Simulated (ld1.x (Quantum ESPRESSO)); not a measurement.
# Holmium: generating and testing an ultrasoft potential

Do these settings give a usable potential? It is generated, then checked for transferability, scattering, ghosts and hardness.

Program: ld1.x (Quantum ESPRESSO) 7.5. Reference atom: PBEsol, scalar-relativistic, spherical and spin-unpolarised. All values are calculated.

## 1. Settings

Typed settings, in words:

| Property | Result |
| --- | --- |
| element | holmium (Ho, Z = 67) |
| type | ultrasoft |
| frozen core | [Kr] 4d10 |
| valence charge | 21 |
| reference configuration | 4f11 5s2 5p6 5d0 6s2 6p0 |
| partial waves | 5s (bound): rcut 1.85, rcutus 2.25 bohr; 6s (bound): rcut 1.85, rcutus 2.25 bohr; 5p (bound): rcut 2.00, rcutus 2.30 bohr; 6p (bound, empty): rcut 2.00, rcutus 2.30 bohr; 5d (bound, empty): rcut 3.10, rcutus 4.10 bohr; 5d channel at 0.95 Ry: rcut 3.10, rcutus 4.10 bohr; 4f (bound): rcut 0.85, rcutus 0.90 bohr; 4f channel at 0.15 Ry: rcut 0.85, rcutus 0.90 bohr |
| local potential | all-electron potential smoothed inside 2.50 bohr (lloc = -1) |
| core correction | a·sin(br)/r model core, default radius (core density twice the valence density) |
| augmentation charge | PSQ, radius 0.65 bohr |

The outer shells as boxes (Hund's rule for the drawing; the calculation is spin-unpolarised):

```
[Kr] core
4d [↑↓][↑↓][↑↓][↑↓][↑↓]
4f [↑↓][↑↓][↑↓][↑↓][↑ ][↑ ][↑ ]
5s [↑↓]
5p [↑↓][↑↓][↑↓]
5d [  ][  ][  ][  ][  ]
6s [↑↓]
6p [  ][  ][  ]
```

## 2. The generation run

Input file Ho.in:

```
 &input
   title='Ho', zed=67., rel=1, dft='PBESOL', iswitch=3,
   config='[Xe] 4f11 5d0 6s2 6p0',
   nld=4, rlderiv=4.45, eminld=-6.0, emaxld=5.0, deld=0.02
 /
 &inputp
   pseudotype=3, tm=.true., lloc=-1, rcloc=2.50,
   nlcc=.true.,
   which_augfun='PSQ', rmatch_augfun=0.65,
   file_pseudopw='Ho.UPF', file_wfcaegen='ae.wfc', file_wfcncgen='nc.wfc', file_beta='beta', file_chi='chi', file_wfcusgen='us.wfc'
 /
8
5S  1  0   2.00   0.00  1.85  2.25  0.0
6S  2  0   2.00   0.00  1.85  2.25  0.0
5P  2  1   6.00   0.00  2.00  2.30  0.0
6P  3  1   0.00   0.00  2.00  2.30  0.0
5D  3  2   0.00   0.00  3.10  4.10  0.0
5D  3  2   0.00   0.95  3.10  4.10  0.0
4F  4  3  11.00   0.00  0.85  0.90  0.0
4F  4  3   0.00   0.15  0.85  0.90  0.0
 &test
   configts(1)='4f11 5s2 5p6 5d0 6s2 6p0'
 /
```

Run with:

```sh
$ ld1.x < Ho.in > Ho.out
```

Output in Ho.out (without the banner and most projector matrices):

```text
     Program LD1 v.7.5
     --------------------------- All-electron run ----------------------------

     Ho
     scalar relativistic calculation

     atomic number is 67.00
     dft =PBESOL   lsd =0 sic =0 latt =0  beta=0.20 tr2=1.0E-14
     Exchange-correlation= PBESOL
                           (   1   4  10   8   0   0   0)
     mesh =1265 r(mesh) =  99.01857 a.u. xmin = -7.00 dx = 0.01250
     1 Ry =  13.60569312 eV, c = 137.03599908

     n l     nl                  e(Ry)          e(Ha)          e(eV)
     1 0     1S 1( 2.00)     -4077.6071     -2038.8036    -55478.6712
     2 0     2S 1( 2.00)      -682.0641      -341.0320     -9279.9548
     2 1     2P 1( 6.00)      -604.2869      -302.1434     -8221.7421
     3 0     3S 1( 2.00)      -152.3181       -76.1590     -2072.3932
     3 1     3P 1( 6.00)      -128.5556       -64.2778     -1749.0882
     4 0     4S 1( 2.00)       -30.0656       -15.0328      -409.0635
     4 1     4P 1( 6.00)       -22.2458       -11.1229      -302.6697
     3 2     3D 1(10.00)       -98.4044       -49.2022     -1338.8605
     5 0     5S 1( 2.00)        -3.7056        -1.8528       -50.4178
     5 1     5P 1( 6.00)        -1.9033        -0.9517       -25.8962
     4 2     4D 1(10.00)       -11.6885        -5.8443      -159.0303
     4 3     4F 1(11.00)        -0.2342        -0.1171        -3.1868
     5 2     5D 1( 0.00)        -0.0778        -0.0389        -1.0587
     6 0     6S 1( 2.00)        -0.2797        -0.1399        -3.8059
     6 1     6P 1( 0.00)        -0.0828        -0.0414        -1.1269

     final scf error:  9.6E-15 reached in  30 iterations

     Etot =  -25224.498643 Ry,  -12612.249321 Ha, -343196.787715 eV

     Ekin =   27281.050654 Ry,   13640.525327 Ha,  371177.603276 eV
     Encl =  -61828.697018 Ry,  -30914.348509 Ha, -841222.277822 eV
     Eh   =    9855.420429 Ry,    4927.710215 Ha,  134089.825957 eV
     Exc  =    -532.272708 Ry,    -266.136354 Ha,   -7241.939126 eV

     normalization and overlap integrals

     s(1S/1S) =  1.000000  <r> =   0.0207  <r2> =    0.0006  r(max) =   0.0132
     s(2S/2S) =  1.000000  <r> =   0.0881  <r2> =    0.0092  r(max) =   0.0749
     s(2P/2P) =  1.000000  <r> =   0.0781  <r2> =    0.0074  r(max) =   0.0605
     s(3S/3S) =  1.000000  <r> =   0.2299  <r2> =    0.0604  r(max) =   0.2113
     s(3P/3P) =  1.000000  <r> =   0.2289  <r2> =    0.0607  r(max) =   0.2086
     s(4S/4S) =  1.000000  <r> =   0.5189  <r2> =    0.3040  r(max) =   0.4821
     s(4P/4P) =  1.000000  <r> =   0.5503  <r2> =    0.3446  r(max) =   0.5068
     s(3D/3D) =  1.000000  <r> =   0.2079  <r2> =    0.0507  r(max) =   0.1687
     s(5S/5S) =  1.000000  <r> =   1.2765  <r2> =    1.8369  r(max) =   1.1278
     s(5P/5P) =  1.000000  <r> =   1.5214  <r2> =    2.6431  r(max) =   1.2941
     s(4D/4D) =  1.000000  <r> =   0.5966  <r2> =    0.4134  r(max) =   0.5261
     s(4F/4F) =  1.000001  <r> =   0.8560  <r2> =    1.0308  r(max) =   0.5261
     s(5D/5D) =  1.000000  <r> =   3.5465  <r2> =   16.4025  r(max) =   2.1071
     s(6S/6S) =  1.000000  <r> =   4.0473  <r2> =   18.6789  r(max) =   3.4308
     s(6P/6P) =  1.000000  <r> =   5.8534  <r2> =   39.7455  r(max) =   4.7484

     ------------------------ End of All-electron run ------------------------

     --------------------- Generating US pseudopotential ---------------------

      Generating local potential from pseudized AE potential:
      Matching radius rcloc =   2.5000

      Local pseudo, rcloc= 2.510 Estimated cut-off energy=     3.97 Ry

      Computing core charge for nlcc:

       r > 0.71 : true rho core
       r < 0.71 : rho core = a sin(br)/r    a=  62.21  b=   3.64

      Integrated core pseudo-charge :  16.92
      Wfc-us  5S rcutus= 2.271  Estimated cut-off energy=    10.94 Ry
      Wfc-us  6S rcutus= 2.271  Estimated cut-off energy=    22.26 Ry
      Wfc-us  5P rcutus= 2.329  Estimated cut-off energy=    15.60 Ry
      Wfc-us  6P rcutus= 2.329  Estimated cut-off energy=    28.48 Ry
      Wfc-us  5D rcutus= 4.138  Estimated cut-off energy=     6.69 Ry
      Wfc-us  5D rcutus= 4.138  Estimated cut-off energy=     6.32 Ry
      Wfc-us  4F rcutus= 0.901  Estimated cut-off energy=   192.92 Ry
      Wfc-us  4F rcutus= 0.901  Estimated cut-off energy=   194.83 Ry

     Q pseudized with Bessel functions
     Expected ecutrho=    1311.2200 due to l1=  3   l2=  3

     ------------------- End of pseudopotential generation -------------------

     [... the all-electron block is printed once more ...]


     Computing logarithmic derivative in   4.43300
     Computing logarithmic derivative in   4.43300
     Computing the partial wave expansion
     R is outside the sphere for l=    0 j= 0.00
     R is outside the sphere for l=    0 j= 0.00
     R is outside the sphere for l=    1 j= 0.00
     R is outside the sphere for l=    1 j= 0.00
     R is outside the sphere for l=    2 j= 0.00
     R is outside the sphere for l=    2 j= 0.00
     R is outside the sphere for l=    3 j= 0.00
     R is outside the sphere for l=    3 j= 0.00

     ---------------------- Testing the pseudopotential ----------------------

     Ho
     scalar relativistic calculation

     atomic number is 67.00   valence charge is 21.00
     dft =PBESOL   lsd =0 sic =0 latt =0  beta=0.20 tr2=1.0E-14
     mesh =1265 r(mesh) =  99.01857 xmin = -7.00 dx = 0.01250

     n l     nl             e AE (Ry)        e PS (Ry)    De AE-PS (Ry)
     4 3     4F   1(11.00)       -0.23422       -0.23420       -0.00003
     1 0     5S   1( 2.00)       -3.70564       -3.70562       -0.00002
     2 1     5P   1( 6.00)       -1.90334       -1.90332       -0.00002
     3 2     5D   1( 0.00)       -0.07781       -0.07780       -0.00001
     2 0     6S   1( 2.00)       -0.27972       -0.27972       -0.00000
     3 1     6P   1( 0.00)       -0.08283       -0.08283       -0.00000

     eps = 9.4E-15  iter =  9

     Etot =  -25224.498643 Ry,  -12612.249321 Ha, -343196.787715 eV
     Etotps =  -393.227695 Ry,    -196.613848 Ha,   -5350.135351 eV

     Ekin =     213.483288 Ry,     106.741644 Ha,    2904.588100 eV
     Encl =    -694.123828 Ry,    -347.061914 Ha,   -9444.035792 eV
     Ehrt =     326.995514 Ry,     163.497757 Ha,    4449.000613 eV
     Ecxc =     -98.416866 Ry,     -49.208433 Ha,   -1339.029675 eV
     (Ecc =     -50.103416 Ry,     -25.051708 Ha,    -681.691701 eV)
     Epseu=    -141.165803 Ry,     -70.582902 Ha,   -1920.658597 eV

     ---------------------- End of pseudopotential test ----------------------
```

Run time: 1.8 s. Hardware: 1 thread of Neoverse-V2, shared host. (Generation and the later configuration tests together.)

All-electron and pseudo partial waves u(r) = r·R(r), from the program's wave files:

```tsv
r (bohr)	5d AE	5d PS	6p AE	6p PS
0.205	0.0626	0.0007	-0.0519	-0.0320
0.410	-0.1947	0.0052	0.0983	-0.1145
0.615	-0.1219	0.0170	0.0225	-0.2125
0.820	0.0699	0.0383	-0.1004	-0.2867
1.025	0.2427	0.0702	-0.1666	-0.3096
1.230	0.3673	0.1120	-0.1728	-0.2764
1.435	0.4477	0.1620	-0.1385	-0.2023
1.640	0.4950	0.2170	-0.0823	-0.1118
1.845	0.5189	0.2734	-0.0167	-0.0252
2.050	0.5272	0.3270	0.0505	0.0496
2.255	0.5255	0.3743	0.1149	0.1149
2.460	0.5176	0.4123	0.1743	0.1743
2.665	0.5061	0.4393	0.2278	0.2278
2.870	0.4925	0.4549	0.2751	0.2751
3.075	0.4779	0.4598	0.3163	0.3163
3.280	0.4627	0.4558	0.3514	0.3514
3.485	0.4469	0.4453	0.3809	0.3809
3.690	0.4308	0.4308	0.4048	0.4048
3.895	0.4145	0.4146	0.4236	0.4236
4.100	0.3979	0.3979	0.4375	0.4375
4.305	0.3812	0.3812	0.4471	0.4471
4.510	0.3645	0.3645	0.4526	0.4526
4.715	0.3478	0.3478	0.4545	0.4545
4.920	0.3313	0.3313	0.4533	0.4533
5.125	0.3149	0.3149	0.4493	0.4493
5.330	0.2989	0.2989	0.4430	0.4430
```

## 3. Transferability test

Input file Ho.test.in:

```
 &input
   title='Ho', zed=67., rel=1, dft='PBESOL', iswitch=2,
   config='[Xe] 4f11 5d0 6s2 6p0'
 /
 &test
   file_pseudo='Ho.UPF', nconf=8,
   configts(1)='4f11 5s2 5p6 5d0 6s2 6p0',
   configts(2)='4f11 5s2 5p6 5d0 6s1 6p0',
   configts(3)='4f11 5s2 5p6 5d0 6s0 6p0',
   configts(4)='4f10 5s2 5p6 5d0 6s0 6p0',
   configts(5)='4f11 5s2 5p6 5d0 6s1.5 6p0',
   configts(6)='4f10 5s2 5p6 5d1 6s2 6p0',
   configts(7)='4f11 5s2 5p5 5d0 6s2 6p0',
   configts(8)='4f11 5s2 5p6 5d0.5 6s1.5 6p0'
 /
```

Run with:

```sh
$ ld1.x < Ho.test.in > Ho.test.out
```

Ho.test.out, the pseudopotential blocks, each with the warnings that came before it:

```text
     ---------------------- Testing the pseudopotential ----------------------

     Ho
     scalar relativistic calculation

     atomic number is 67.00   valence charge is 21.00
     dft =PBESOL   lsd =0 sic =0 latt =0  beta=0.20 tr2=1.0E-14
     mesh =1265 r(mesh) =  99.01857 xmin = -7.00 dx = 0.01250

     n l     nl             e AE (Ry)        e PS (Ry)    De AE-PS (Ry)
     4 3     4F   1(11.00)       -0.23422       -0.23420       -0.00003
     1 0     5S   1( 2.00)       -3.70564       -3.70562       -0.00002
     2 1     5P   1( 6.00)       -1.90334       -1.90332       -0.00002
     3 2     5D   1( 0.00)       -0.07781       -0.07780       -0.00001
     2 0     6S   1( 2.00)       -0.27972       -0.27972       -0.00000
     3 1     6P   1( 0.00)       -0.08283       -0.08283       -0.00000

     eps = 9.1E-15  iter =  9

     Etot =  -25224.498643 Ry,  -12612.249321 Ha, -343196.787714 eV
     Etotps =  -393.227695 Ry,    -196.613848 Ha,   -5350.135349 eV

     Ekin =     213.483288 Ry,     106.741644 Ha,    2904.588102 eV
     Encl =    -694.123828 Ry,    -347.061914 Ha,   -9444.035792 eV
     Ehrt =     326.995514 Ry,     163.497757 Ha,    4449.000612 eV
     Ecxc =     -98.416866 Ry,     -49.208433 Ha,   -1339.029675 eV
     (Ecc =     -50.103416 Ry,     -25.051708 Ha,    -681.691701 eV)
     Epseu=    -141.165803 Ry,     -70.582902 Ha,   -1920.658597 eV

     ---------------------- End of pseudopotential test ----------------------

     ---------------------- Testing the pseudopotential ----------------------

     Ho
     [...]
     n l     nl             e AE (Ry)        e PS (Ry)    De AE-PS (Ry)
     4 3     4F   1(11.00)       -0.71335       -0.71320       -0.00015
     1 0     5S   1( 2.00)       -4.19017       -4.19019        0.00002
     2 1     5P   1( 6.00)       -2.38671       -2.38678        0.00006
     3 2     5D   1( 0.00)       -0.49837       -0.49835       -0.00002
     2 0     6S   1( 1.00)       -0.65706       -0.65699       -0.00006
     3 1     6P   1( 0.00)       -0.39781       -0.39751       -0.00030

     eps = 6.7E-15  iter = 12

     Etot =  -25224.033918 Ry,  -12612.016959 Ha, -343190.464806 eV
     Etotps =  -392.762836 Ry,    -196.381418 Ha,   -5343.810610 eV
     dEtot_ae =       0.464725 Ry
     dEtot_ps =       0.464860 Ry,   Delta E=      -0.000135 Ry

     [...]
     ---------------------- End of pseudopotential test ----------------------

     ---------------------- Testing the pseudopotential ----------------------

     Ho
     [...]
     n l     nl             e AE (Ry)        e PS (Ry)    De AE-PS (Ry)
     4 3     4F   1(11.00)       -1.27202       -1.27278        0.00077
     1 0     5S   1( 2.00)       -4.75600       -4.75719        0.00119
     2 1     5P   1( 6.00)       -2.94826       -2.94964        0.00138
     3 2     5D   1( 0.00)       -0.98869       -0.98905        0.00036
     2 0     6S   1( 0.00)       -1.06666       -1.06673        0.00007
     3 1     6P   1( 0.00)       -0.73905       -0.73610       -0.00295

     eps = 9.9E-16  iter = 14

     Etot =  -25223.174249 Ry,  -12611.587125 Ha, -343178.768425 eV
     Etotps =  -391.902862 Ry,    -195.951431 Ha,   -5332.110069 eV
     dEtot_ae =       1.324393 Ry
     dEtot_ps =       1.324834 Ry,   Delta E=      -0.000440 Ry

     [...]
     ---------------------- End of pseudopotential test ----------------------

     Warning: n=1, l=0 expected 0 nodes, found 1
     Warning: n=4, l=3 expected 0 nodes, found 1
     ---------------------- Testing the pseudopotential ----------------------

     Ho
     [...]
     n l     nl             e AE (Ry)        e PS (Ry)    De AE-PS (Ry)
     4 3     4F   1(10.00)       -2.58273       -2.63351        0.05078  !
     1 0     5S   1( 2.00)       -5.89423       -5.93308        0.03885  !
     2 1     5P   1( 6.00)       -4.00925       -4.04102        0.03177  !
     3 2     5D   1( 0.00)       -1.82868       -1.83846        0.00978  !
     2 0     6S   1( 0.00)       -1.70456       -1.70988        0.00532  !
     3 1     6P   1( 0.00)       -1.27998       -1.20575       -0.07422  !

     eps = 9.2E-15  iter = 18

     Etot =  -25221.263076 Ry,  -12610.631538 Ha, -343152.765586 eV
     Etotps =  -389.972268 Ry,    -194.986134 Ha,   -5305.843001 eV
     dEtot_ae =       3.235567 Ry
     dEtot_ps =       3.255428 Ry,   Delta E=      -0.019861 Ry

     [...]
     ---------------------- End of pseudopotential test ----------------------

     ---------------------- Testing the pseudopotential ----------------------

     Ho
     [...]
     n l     nl             e AE (Ry)        e PS (Ry)    De AE-PS (Ry)
     4 3     4F   1(11.00)       -0.46260       -0.46242       -0.00017
     1 0     5S   1( 2.00)       -3.93646       -3.93637       -0.00009
     2 1     5P   1( 6.00)       -2.13384       -2.13376       -0.00008
     3 2     5D   1( 0.00)       -0.27768       -0.27763       -0.00005
     2 0     6S   1( 1.50)       -0.46316       -0.46312       -0.00004
     3 1     6P   1( 0.00)       -0.23435       -0.23430       -0.00005

     eps = 4.9E-15  iter = 14

     Etot =  -25224.313516 Ry,  -12612.156758 Ha, -343194.268938 eV
     Etotps =  -393.042525 Ry,    -196.521262 Ha,   -5347.615974 eV
     dEtot_ae =       0.185127 Ry
     dEtot_ps =       0.185171 Ry,   Delta E=      -0.000044 Ry

     [...]
     ---------------------- End of pseudopotential test ----------------------
```

3 tests gave no usable energy difference (4f10 5s2 5p6 5d1 6s2 6p0; 4f11 5s2 5p5 5d0 6s2 6p0; 4f11 5s2 5p6 5d0.5 6s1.5 6p0); the test run stopped with "negative rho".

The tests as a table, with energies relative to 4f11 5s2 5p6 5d0 6s2 6p0. A star marks tests that logged a warning.

```tsv
valence configuration	charge	ΔE all-electron (eV)	error AE − PS (meV)
4f11 5s2 5p6 5d0 6s1 6p0	+1	6.323	-1.8
4f11 5s2 5p6 5d0 6s0 6p0	+2	18.019	-6.0
4f10 5s2 5p6 5d0 6s0 6p0 *	+3	44.022	-270
4f11 5s2 5p6 5d0 6s1.5 6p0	+0.5	2.519	-0.6
```

## 4. Does it scatter like the atom?

Taken from the files of the generation run. The phase is arctan(r·u′/u) with u = r·R, unwrapped, with energies in Ry. A pole is an energy at which the radial function vanishes at the test radius. The pseudo phase is shifted by a multiple of π to meet the all-electron one at the reference energy. Levels narrower than the energy grid can be missing from the poles. Left out: s, where the overlap operator is not positive , so their phases aren't trusted. The last column is the largest difference on the grid between −1 and +1 Ry.

```tsv
channel	radius (bohr)	reference (Ry)	poles AE	poles PS	window around the reference with phases within 0.05 rad (Ry)	largest difference near zero (rad)
p	4.43	-0.08	-1.91, 0.79, 3.84	-1.91, 0.79, 3.24	below 1.7	0.002
d	4.43	-0.08	0.10, 2.02	0.10, 1.95, 4.98	below 2.5	0.003
f	4.43	-0.23	-0.23, 1.57, 4.00	-0.23, 1.57, 4.04	below 2.6	0.000
```

Phases (rad) along the scan:

```tsv
E (Ry)	d AE	d PS	p AE	p PS
-6.00	1.478	1.478	1.476	1.476
-5.48	1.474	1.474	1.472	1.472
-4.96	1.469	1.469	1.466	1.466
-4.44	1.463	1.463	1.460	1.460
-3.92	1.456	1.456	1.452	1.452
-3.40	1.448	1.447	1.443	1.443
-2.88	1.437	1.436	1.430	1.430
-2.36	1.422	1.422	1.413	1.413
-1.84	1.402	1.401	-1.734	-1.734
-1.32	1.370	1.369	-1.788	-1.788
-0.80	1.305	1.304	-1.873	-1.873
-0.28	0.990	0.988	-2.219	-2.219
0.24	-1.721	-1.723	-4.342	-4.342
0.76	-2.531	-2.534	-4.702	-4.704
1.28	-4.453	-4.456	-4.841	-4.848
1.80	-4.669	-4.679	-5.110	-5.199
2.32	-4.765	-4.795	-7.215	-7.481
2.84	-4.878	-5.035	-7.700	-7.774
3.36	-5.386	-7.360	-7.803	-7.875
3.88	-7.538	-7.727	-7.857	-8.008
4.40	-7.749	-7.807	-7.904	-10.229
4.92	-7.818	-7.850	-7.966	-10.881
```

## 5. Cutoff and ghost test in a Bessel basis

A separate test, outside the generator: the pseudo-atom's Hamiltonian at the reference potential is diagonalised in spherical Bessel functions j_l(qr) that vanish at 20 bohr, with q² up to the cutoff.

No cutoffs are read. The overlap operator is not positive in s (lowest eigenvalue -0.124), so the test is not defined there. The ghost test is not conclusive.

## 6. What came out

| quantity | value |
| --- | --- |
| cutoffs | not determined |
| bound ghosts | not determined |
| largest test error (AE − PS) | -270 meV, for 4f10 5s2 5p6 5d0 6s0 6p0 (this test logged a warning) (3 tests unsolved) |
| largest phase difference near zero energy, channels read | 0.003 rad |
| lowest eigenvalue of the overlap (Bessel basis) | -0.124 (s) |
| density cutoff estimated by the generator | 1311 Ry |

The overlap operator is not positive definite in s, so a plane-wave run would break down once the basis is large enough. By total energies transferability is poor: the largest error is 270 meV on 44.0 eV, for 4f10 5s2 5p6 5d0 6s0 6p0. The test run broke off, so later configurations gave nothing; the verdict rests on few tests. No cutoffs are read. Ghosts could not be judged. Near zero energy the phases of the channels with partial waves that could be evaluated agree within 0.003 rad. All of this concerns the isolated atom, not yet a solid.
